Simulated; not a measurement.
# Mn4B: a trial structure relaxed, part 3 of 3

Aim: relax a trial structure of Mn4B and see where it ends.

DFT PBE, scalar-relativistic, plane waves, PAW. The steps go on from the part before.

**4. Full relaxation**

The end of the coarse run is made exact in the group found at a tolerance of 0.06 Å and reduced to its primitive cell.

File input.yaml:

```yaml
crystal:
  lattice:
    - [3.8510509839, 0.0, 0.0]
    - [0.0, 3.8510509839, 0.0]
    - [0.0, 0.0, 3.8510509839]
  atoms:
    - { symbol: Mn, position: [0.5, 0.0, 0.0], spin: 1.64 }
    - { symbol: Mn, position: [0.0, 0.5, 0.0], spin: 1.64 }
    - { symbol: Mn, position: [0.0, 0.0, 0.5], spin: 1.64 }
    - { symbol: Mn, position: [0.5, 0.5, 0.5], spin: -3.82 }
    - { symbol: B, position: [0.0, 0.0, 0.0] }
basis:
  ecutwfc: 420
kpoints:
  mp_grid: { grid: [10, 10, 10] }
hamiltonian:
  xc: pbe
scf:
  occupations: { method: gaussian, width: 0.1 }
output:
  forces: true
  stress: true
  eigenvalues: true
  populations: true
  write_density: true
  write_potential: true
  elf: true
  volumetric_format: npy
magnetization:
  spin_polarized: true
relax:
  adjacent_minimum: "off"
  f_tol: 0.01
  max_steps: 80
  cell: { stress_tol: 0.05 }
```

Started as:

```sh
$ dft run input.yaml --threads 1 --pin off --max-ram 2560MiB --backend cpu --events-out ev --progress --plain --runs-dir out
```

Output:

```text
Warning: RAYON_NUM_THREADS=1 ignored (pool sized by the plan → 1); use --threads N
Engine: dft, x86_64-unknown-linux-gnu
Pseudopotentials: kind: paw
Pseudopotential: Mn, paw, valence charge 15, recommended cutoff 420 eV (normal), Mn.paw
Pseudopotential: B, paw, valence charge 3, recommended cutoff 420 eV (normal), B.paw
Functional definition: PBE
  parameter kappa = 0.804
  parameter beta = 0.06672455060314922
  exchange = pbe_x(kappa = kappa, mu = beta*pi^2/3)
  correlation = pbe_c(beta = beta)
Crystal: 5 atoms, lattice volume = 57.113 Å³
Basis set: ecut = 420 eV, 1141 PW (Γ), exchange–correlation on 54×54×54 points (8 copies of the dense FFT grid, shifted against one another)
Bands: 44, of which v1, the nominal top of the filled ones, is band 32 counted from 1 (31 counted from 0)
Symmetry: 48 space group operations
Space group: Pm-3m (ITA 221), of the structure as read, at distance tolerance 3.9e-5 Å
Magnetic group: BNS 221.92 (UNI 1594), of the structure as read, at distance tolerance 3.9e-5 Å
k-points: 56 of 1000
Non-local potential: Mn, projectors of the file, l = 0: 3, l = 1: 2, l = 2: 3, l = 3: 1
Non-local potential: B, projectors of the file, l = 0: 2, l = 1: 2, l = 2: 1
PAW form: soft (Blöchl's): semilocal exchange-correlation on the pseudo side does not see the compensation charge
PAW one-centre angular grid: Mn, 590 points (default); XC on 64 Gauss nodes
PAW one-centre angular grid: B, 110 points (default); XC on 64 Gauss nodes
Initial density: superposition of atomic densities (chi_scale 0.1, normalization cell, long waves kept (reshape's long-wave potential 0.00 eV rms))
Starting moments: Σ|m| = 8.74 μB on 4 of 5 sites
Initial wavefunctions: pseudopotential atomic-orbital guess
Functional: x = pbe(κ = 0.804, μ = 0.2195149727645171), c = pbe(β = 0.06672455060314922)
SCF iter   1: F=—  HF=-15754.772116 eV  |F-HF|=—  |Δ(HF+E_count)|=         —  Δρ=8.21e-2 (↑8.02e-2 ↓8.21e-2)  dr2=1.56e1  dr2_m=2.74e-1  M=0.954 μB ∫|m|=8.125 μB  β_m=0.30  ethr=3.10e-3  ⟨swp⟩=5.2  Hψ=15586  notcnv=0
Mixer restart at iter 1: flushing history
preconditioner: auto → Kerker (q_TF=auto, 2.773 Å⁻¹)  [metal: Δε(μ)=0.012 eV  Ē_g=6.576 eV  σ=0.100 eV  W_gap=0.07  n_scr=18 (ndim 8)  ℏωp=27.4 eV  f_vac=0.000  D(μ)=3.72/eV (n_scr^D=32)]
spin=Collinear: Kerker preconditioning applied to the charge; magnetization (m = ρ↑ − ρ↓) channel mixes plain (no charge-response kernel on spin).
SCF iter   2: F=—  HF=-15749.588135 eV  |F-HF|=—  |Δ(HF+E_count)|=    5.18e0  Δρ=4.05e-2 (↑3.08e-2 ↓4.05e-2)  dr2=4.01e0  dr2_m=1.64e-1  M=1.122 μB ∫|m|=8.454 μB  β_m=0.39  ethr=3.10e-3  ⟨swp⟩=3.0  Hψ=9542  notcnv=0  defer=401
SCF iter   3: F=—  HF=-15749.700027 eV  |F-HF|=—  |Δ(HF+E_count)|=   1.12e-1  Δρ=2.29e-2 (↑2.29e-2 ↓1.59e-2)  dr2=9.21e-1  dr2_m=8.11e-2  M=1.218 μB ∫|m|=8.676 μB  β_m=0.66  ethr=3.10e-3  ⟨swp⟩=2.3  Hψ=6882  notcnv=0  defer=401
SCF iter   4: F=—  HF=-15750.820065 eV  |F-HF|=—  |Δ(HF+E_count)|=    1.12e0  Δρ=1.39e-2 (↑1.39e-2 ↓6.94e-3)  dr2=3.02e-1  dr2_m=1.42e-2  M=1.318 μB ∫|m|=8.814 μB  β_m=0.73  ethr=1.46e-3  ⟨swp⟩=3.2  Hψ=8304  notcnv=0  defer=400
SCF iter   5: F=—  HF=-15750.877069 eV  |F-HF|=—  |Δ(HF+E_count)|=   5.70e-2  Δρ=7.94e-3 (↑4.56e-3 ↓7.94e-3)  dr2=5.24e-2  dr2_m=4.13e-3  M=1.338 μB ∫|m|=8.890 μB  β_m=0.66  ethr=4.80e-4  ⟨swp⟩=2.8  Hψ=7769  notcnv=0  defer=402
SCF iter   6: F=—  HF=-15750.874014 eV  |F-HF|=—  |Δ(HF+E_count)|=         —  Δρ=5.33e-3 (↑2.46e-3 ↓5.33e-3)  dr2=8.48e-3  dr2_m=6.17e-3  M=1.456 μB ∫|m|=9.014 μB  β_m=0.66  ethr=8.31e-5  ⟨swp⟩=2.4  Hψ=8851  notcnv=0  defer=401
Mixer restart at iter 6: flushing history
SCF iter   7: F=—  HF=-15750.883099 eV  |F-HF|=—  |Δ(HF+E_count)|=   9.08e-3  Δρ=3.34e-3 (↑2.29e-3 ↓3.34e-3)  dr2=1.46e-3  dr2_m=3.92e-3  M=1.499 μB ∫|m|=9.061 μB  β_m=0.82  ethr=1.35e-5  ⟨swp⟩=2.0  Hψ=7433  notcnv=0  defer=401
SCF iter   8: F=—  HF=-15750.885038 eV  |F-HF|=—  |Δ(HF+E_count)|=   1.94e-3  Δρ=1.15e-3 (↑1.02e-3 ↓1.15e-3)  dr2=2.46e-3  dr2_m=3.50e-5  M=1.527 μB ∫|m|=9.101 μB  β_m=0.73  ethr=2.32e-6  ⟨swp⟩=2.0  Hψ=7926  notcnv=0  defer=401
SCF iter   9: F=—  HF=-15750.884235 eV  |F-HF|=—  |Δ(HF+E_count)|=   8.02e-4  Δρ=1.90e-3 (↑1.90e-3 ↓7.90e-4)  dr2=1.49e-3  dr2_m=6.38e-4  M=1.573 μB ∫|m|=9.155 μB  β_m=0.86  ethr=2.32e-6  ⟨swp⟩=2.0  Hψ=8878  notcnv=0  defer=401
SCF iter  10: F=—  HF=-15750.884767 eV  |F-HF|=—  |Δ(HF+E_count)|=   5.31e-4  Δρ=1.88e-3 (↑1.88e-3 ↓7.11e-4)  dr2=2.19e-3  dr2_m=4.79e-4  M=1.582 μB ∫|m|=9.167 μB  β_m=0.93  ethr=2.32e-6  ⟨swp⟩=1.0  Hψ=4952  notcnv=0  defer=401
SCF iter  11: F=—  HF=-15750.884541 eV  |F-HF|=—  |Δ(HF+E_count)|=   2.26e-4  Δρ=4.15e-4 (↑4.15e-4 ↓3.35e-4)  dr2=1.34e-4  dr2_m=4.07e-5  M=1.567 μB ∫|m|=9.150 μB  β_m=0.69  ethr=2.32e-6  ⟨swp⟩=2.3  Hψ=6555  notcnv=0  defer=401
SCF iter  12: F=—  HF=-15750.884523 eV  |F-HF|=—  |Δ(HF+E_count)|=   1.73e-5  Δρ=1.75e-4 (↑1.75e-4 ↓1.26e-4)  dr2=2.34e-6  dr2_m=1.16e-5  M=1.566 μB ∫|m|=9.150 μB  β_m=0.64  ethr=2.13e-7  ⟨swp⟩=1.6  Hψ=5653  notcnv=0  defer=401
SCF iter  13: F=—  HF=-15750.884552 eV  |F-HF|=—  |Δ(HF+E_count)|=   2.82e-5  Δρ=3.59e-5 (↑3.59e-5 ↓2.78e-5)  dr2=4.00e-7  dr2_m=3.71e-7  M=1.568 μB ∫|m|=9.153 μB  β_m=0.82  ethr=3.71e-9  ⟨swp⟩=2.0  Hψ=7087  notcnv=0  defer=401
SCF iter  14: F=—  HF=-15750.884552 eV  |F-HF|=—  |Δ(HF+E_count)|=   4.44e-7  Δρ=1.56e-5 (↑1.56e-5 ↓1.36e-5)  dr2=2.22e-7  dr2_m=6.90e-8  M=1.568 μB ∫|m|=9.153 μB  β_m=0.91  ethr=6.34e-10  ⟨swp⟩=2.2  Hψ=6819  notcnv=0  defer=401
SCF iter  15: F=—  HF=-15750.884552 eV  |F-HF|=—  |Δ(HF+E_count)|=   3.00e-8  Δρ=3.78e-6 (↑1.98e-6 ↓3.78e-6)  dr2=9.25e-9  dr2_m=7.99e-10  M=1.568 μB ∫|m|=9.153 μB  β_m=0.95  ethr=3.52e-10  ⟨swp⟩=2.1  Hψ=6569  notcnv=0  defer=401
SCF iter  16: F=-15750.884552 eV  HF=-15750.884552 eV  |F-HF|=8.09e-10  |Δ(HF+E_count)|=   1.32e-8  Δρ=1.18e-6 (↑7.20e-7 ↓1.18e-6)  dr2=1.23e-9  dr2_m=1.35e-10  M=1.568 μB ∫|m|=9.153 μB  ethr=1.47e-11  ⟨swp⟩=12.0  Hψ=31058  notcnv=0
SCF 1 converged in 16 iterations: F = -15750.884552 eV  dr2 = 1.23e-9
relax step   1: F+E_penalty+E_count = -15750.88455200 eV  Δ(F+E_penalty+E_count) = +0.000e0 eV  max|allowed force component| = 3.103e-28 eV/Å  Δτ_max = 0.0000 Å  P = +0.298 GPa  Ω = 57.113 Å³  (16 SCF iters, dr2 threshold 1.00e-7 eV, accepted)
[... 14 lines left out ...]
relax step   2: F+E_penalty+E_count = -15750.88460175 eV  Δ(F+E_penalty+E_count) = -4.975e-5 eV  max|allowed force component| = 1.054e-28 eV/Å  Δτ_max = 0.0000 Å  P = +0.188 GPa  Ω = 57.168 Å³  energy of the carried Pulay correction = -3.312e-5 eV  (7 SCF iters, dr2 threshold 2.22e-7 eV, accepted)
[... 12 lines left out ...]
relax step   3: F+E_penalty+E_count = -15750.88460121 eV  Δ(F+E_penalty+E_count) = +5.473e-7 eV  max|allowed force component| = 5.280e-29 eV/Å  Δτ_max = 0.0000 Å  P = +0.005 GPa  Ω = 57.262 Å³  energy of the carried Pulay correction = -8.957e-5 eV  (8 SCF iters, dr2 threshold 8.80e-8 eV, accepted)
[... 12 lines left out ...]
relax step   4: F+E_penalty+E_count = -15750.88468073 eV  Δ(F+E_penalty+E_count) = -7.952e-5 eV  max|allowed force component| = 5.469e-29 eV/Å  Δτ_max = 0.0000 Å  P = +0.007 GPa  Ω = 57.262 Å³  stress off target by 6.80e-3 GPa  SCF on the basis re-selected at this cell (its energy is not comparable with the rows above)  (8 SCF iters)
basis re-selected at this cell: Δ(F+E_penalty+E_count) = -7.952e-5 eV, ΔP = +0.001 GPa vs the last step (what re-selecting the basis moved, of the pressure what is left beyond the Pulay correction that the steps carried, after the strain that the cell walked since its last selection, with what the two solves' SCF thresholds leave and, on support functions, any second-order correction that the steps lacked; it is no measure of the basis error at this ecutwfc). This SCF's stress stands 6.80e-3 GPa from its target on what of the cell is left free (relax.cell.stress_tol is 5.00e-2 GPa) and its largest allowed force component is 5.47e-29 eV/Å (relax.f_tol is 1.00e-2 eV/Å): within both
SCF converged after 8 iterations
Magnetization: 1.6067 μB (32.3033 up, 30.6967 down)
Absolute magnetization: 9.2203 μB (∫|ρ↑−ρ↓|, with the PAW one-centre terms)
Spin contamination: 3.1389 ħ² per cell (⟨S²⟩ above its minimum at these occupations)
Per-site moments (μB) at R_I (Å): [(1.534205023371136, 0.7949656964145514), (1.5342050233711355, 0.7949656964145514), (1.5342050233711355, 0.7949656964145514), (-3.485883435578914, 1.124251269490831), (-0.1097319680558688, 0.7949656964145514)]
Free energy (F): -15750.884681 eV
Harris-Foulkes:  -15750.884681 eV  (|F-HF|=3.64e-12)
Internal energy: -15750.864202 eV  (E = F + TS)
E sigma→0 (E₀):  -15750.874441 eV
Entropy (-TS):   -0.020479 eV (-4.096 meV/atom)
Fermi energy:    16.137543 eV
--- Per-component energies (eV) ---
  E_band       = -855.350127
  E_kinetic    = 1270.395372
  E_local      = -7297.254487  (includes V_loc(G=0)·N_el)
  E_nonlocal   = 972.805282
  E_hartree    = 3005.531987
  E_xc         = -490.057523
  E_vxc        = -624.443413  (∫ρ·V_xc dr)
  E_paw        = -5273.481780  (= ΣΔE_a)
  E_vpaw       = -1187.916797  (= ΣTr[D̂ρ^β])
  E_aug_tail   = -0.000042  (compensation charges beyond the density's cutoff)
  E_ewald      = -7938.803010
  E_smearing   = -0.020479  (= −TS)
  E_closure    = -0.000000  (closes the sum)
  Σ components = -15750.884681   (vs F -15750.884681, Δ=0.00e0)
--- Forces (eV/Å), atoms counted from 1 ---
  atom   1  Mn     0.00000000     0.00000000     0.00000000
  atom   2  Mn     0.00000000     0.00000000    -0.00000000
  atom   3  Mn     0.00000000    -0.00000000    -0.00000000
  atom   4  Mn     0.00000000     0.00000000     0.00000000
  atom   5  B      0.00000000    -0.00000000     0.00000000
  max |Σ_I F_I| component: 1.47e-28 eV/Å
--- Stress (GPa, compression-positive) ---
        0.006800      -0.000000      -0.000000
       -0.000000       0.006800       0.000000
       -0.000000       0.000000       0.006800
  P = ⅓ Tr σ = 0.0068 GPa (0.068 kbar)
--- Band table (eV; the first three rows and the last of 112) ---
  k-point 0 ↑: bands = ["-63.9423", "-63.8931", "-63.8931", "-61.4347", "-32.7742", "-32.7742", "-32.7742", "-32.6569", "-32.6569", "-32.6569", "-32.5599", "-32.5599", "-32.5599", "-30.2102", "-30.2102", "-30.2102", "5.9141", "10.4919", "12.4776", "12.4776", "12.6600", "12.6600", "12.6600", "14.7187", "14.7187", "14.7187", "15.0674", "15.0674", "15.0674", "15.2571", "15.2571", "16.2564", "16.5927", "16.5927", "16.5927", "17.5891", "17.5891", "18.0007", "18.0007", "18.0007", "23.0061", "23.2966", "23.2966", "23.2966"]
[... 3 lines left out ...]
--- Relaxed structure (3 steps of the walk, 3 accepted, 1 SCFs on fresh bases) ---
  F+E_penalty+E_count = -15750.88468073 eV   max|allowed force component| = 5.469e-29 eV/Å   (the final SCF, on the basis selected at the relaxed cell)
  cell:  # Å, volume = 57.2616 Å³
    - [3.854379134131159, -3.209883240645393e-35, 0.0]
    - [-4.81482486096809e-35, 3.854379134131159, 0.0]
    - [-1.6049416203226965e-35, 0.0, 3.854379134131159]
  atoms:
    - { symbol: Mn, position: [0.49999999999999994, -1.8753938395584958e-36, 2.3442422995360562e-36] }
    - { symbol: Mn, position: [-9.845817657292456e-36, 0.49999999999999994, 2.604713666326372e-37] }
    - { symbol: Mn, position: [-5.678275791280938e-36, -1.8753938394978504e-36, 0.49999999999999994] }
    - { symbol: Mn, position: [0.49999999999999994, 0.49999999999999994, 0.49999999999999994] }
    - { symbol: B, position: [1.2815191238615939e-35, -8.335083722880691e-37, 1.5628281997351774e-36] }
--- Löwdin populations: 5 sites ---
  site symbol       q [e]    m [muB]
     0     Mn     14.6136     1.8528
     1     Mn     14.6136     1.8528
     2     Mn     14.6136     1.8528
     3     Mn     14.4465    -3.6658
     4      B      3.9698    -0.2043
  spilling = 0.011793 (of n_electrons = 63.000000)
```

It took 96 s on 1 thread of Intel Xeon Platinum 8259CL at 2.50GHz (Skylake/Cascade Lake), shared host; peak memory 0.58 GiB.

Step by step:

```
step  energy from step 1 (eV/cell)  largest force component (eV/Å)  pressure (GPa)  volume (Å³)
   1                        0.0000                          0.0000            0.30        57.11
   2                       -0.0001                          0.0000            0.19        57.17
   3                        0.0000                          0.0000            0.01        57.26
   4                       -0.0001                          0.0000            0.01        57.26
```

Step 1 is the start. Step 4 repeats the geometry before it on a plane-wave basis chosen anew for that cell, so its energy need not be comparable with the rows above.

|  | before | after | change |
| --- | --- | --- | --- |
| a (Å) | 3.851 | 3.854 | +0.1 % |
| b (Å) | 3.851 | 3.854 | +0.1 % |
| c (Å) | 3.851 | 3.854 | +0.1 % |
| volume (Å³/atom) | 11.42 | 11.45 | +0.3 % |
| shortest distance (Å) | 1.926 | 1.927 | +0.1 % |
| space group (0.01 Å) | Pm-3m | Pm-3m | same |

The run keeps the 48 symmetry operations of the start, so it could not have lowered the symmetry.

By site:

| atom | moment in the atom's sphere (μB) | Löwdin electrons |
| --- | --- | --- |
| Mn1 | 1.53 | 14.61 |
| Mn2 | 1.53 | 14.61 |
| Mn3 | 1.53 | 14.61 |
| Mn4 | -3.49 | 14.45 |
| B5 | -0.11 | 3.97 |

The Löwdin counts miss 0.74 of the 63 electrons, which the atomic orbitals do not span, so they are no charges.

Density in a lattice plane of the grid's cell (edges 3.85 and 3.85 Å, at 1.000 of the third edge), which holds Mn and B.

Values in e/Å³, 12 rows by 12 columns:
```
 0.66  0.78  0.70  0.63  2.10  8.85 15.86  8.85  2.10  0.63  0.70  0.78
 0.78  0.70  0.54  0.44  0.69  1.99  3.38  1.99  0.69  0.44  0.54  0.70
 0.76  0.63  0.44  0.32  0.30  0.36  0.43  0.36  0.30  0.32  0.44  0.63
 3.54  2.10  0.69  0.30  0.23  0.21  0.21  0.21  0.23  0.30  0.69  2.10
15.84  8.85  1.99  0.36  0.21  0.17  0.16  0.17  0.21  0.36  1.99  8.85
28.33 15.86  3.38  0.43  0.21  0.16  0.15  0.16  0.21  0.43  3.38 15.86
15.84  8.85  1.99  0.36  0.21  0.17  0.16  0.17  0.21  0.36  1.99  8.85
 3.54  2.10  0.69  0.30  0.23  0.21  0.21  0.21  0.23  0.30  0.69  2.10
 0.76  0.63  0.44  0.32  0.30  0.36  0.43  0.36  0.30  0.32  0.44  0.63
 0.78  0.70  0.54  0.44  0.69  1.99  3.38  1.99  0.69  0.44  0.54  0.70
 0.66  0.78  0.70  0.63  2.10  8.85 15.86  8.85  2.10  0.63  0.70  0.78
 0.27  0.66  0.78  0.76  3.54 15.84 28.33 15.84  3.54  0.76  0.78  0.66
```
Columns run along the first of these edges and rows up along the second, over one cell in 12 and 12 even steps from the bottom left corner. Atoms in the plane (fractional): Mn at (0.50, 0.00), Mn at (1.00, 0.50), B at (0.00, 0.00).

ELF in the same plane.

Ten even steps from ' ' (0.01) to '@' (0.90):
```
    ::++**++----==**%%@@@@@@%%**==----++**++::  
::--==****++--::--++**##%%##**++--::--++****==--
****######++--::::--==++**++==--::::--++######**
++********++==::....::::--::::....::==++********
----------====--::..............::--====--------
----::::::::------::::......::::------::::::::--
++++==--::..::::------::::::------::::..::--==++
%%##**++--....::::--------------::::....--++**##
@@@@%%**==::....::--------------::....::==**%%@@
@@@@%%##++::....::--------------::....::++##%%@@
@@@@%%**==::....::--------------::....::==**%%@@
%%##**++--....::::--------------::::....--++**##
++++==--::..::::------::::::------::::..::--==++
----::::::::------::::......::::------::::::::--
----------====--::..............::--====--------
++********++==::....::::--::::....::==++********
****######++--::::--==++**++==--::::--++######**
::--==****++--::--++**##%%##**++--::--++****==--
    ::++**++----==**%%@@@@@@%%**==----++**++::  
    ..==**++----++##%%@@@@@@%%##++----++**==..  
```
Columns run along the first of these edges and rows up along the second, over one cell in 24 and 20 even steps from the bottom left corner. Atoms in the plane (fractional): Mn at (0.50, 0.00), Mn at (1.00, 0.50), B at (0.00, 0.00).

Both are smooth fields of the valence electrons: close to the nuclei they are not physical.

Spin density (up less down) in a lattice plane of the grid's cell (edges 3.85 and 3.85 Å, at 1.000 of the third edge), which holds Mn and B.

Ten even steps from ' ' (-0.06 e/Å³) to '@' (3.72 e/Å³):
```
                  ..--**%%**--..                
                  ..::--==--::..                
                    ....::....                  
                                                
                                                
                                                
....                                          ..
--::....                                  ....::
##**==::..                              ..::==**
@@%%++--..                              ..--++%%
##**==::..                              ..::==**
--::....                                  ....::
....                                          ..
                                                
                                                
                                                
                    ....::....                  
                  ..::--==--::..                
                  ..--**%%**--..                
                ..::==##@@##==::..              
```
Columns run along the first of these edges and rows up along the second, over one cell in 24 and 20 even steps from the bottom left corner. Atoms in the plane (fractional): Mn at (0.50, 0.00), Mn at (1.00, 0.50), B at (0.00, 0.00).

Maxima of ELF outside the ion cores: 0.69 beside B, off the lines to its neighbours, 0.8 Å from B.

**5. Summary of results**

The summary covers parts 1 to 3. Changes of volume or cell count from the first structure of part 1.

| quantity | value |
| --- | --- |
| symmetry at the end (tolerance 0.05 Å) | space group Pm-3m (No. 221) |
| conventional cell | a = 3.854 Å, b = 3.854 Å, c = 3.854 Å, α = 90.00°, β = 90.00°, γ = 90.00° |
| volume | 11.45 Å³/atom |
| energy over the elements | +0.10 eV/atom |
| gap on the mesh | none (metal) |
| total moment | 1.61 μB/cell |

The symmetry goes from space group Im-3m (No. 229) to space group Pm-3m (No. 221), and the volume per atom grows by 1.0 % from the first guess. With a positive formation energy it can't be a ground state. No finished test with a distortion of lower symmetry is shown, so the end may be a saddle point. Other magnetic orders were not searched.
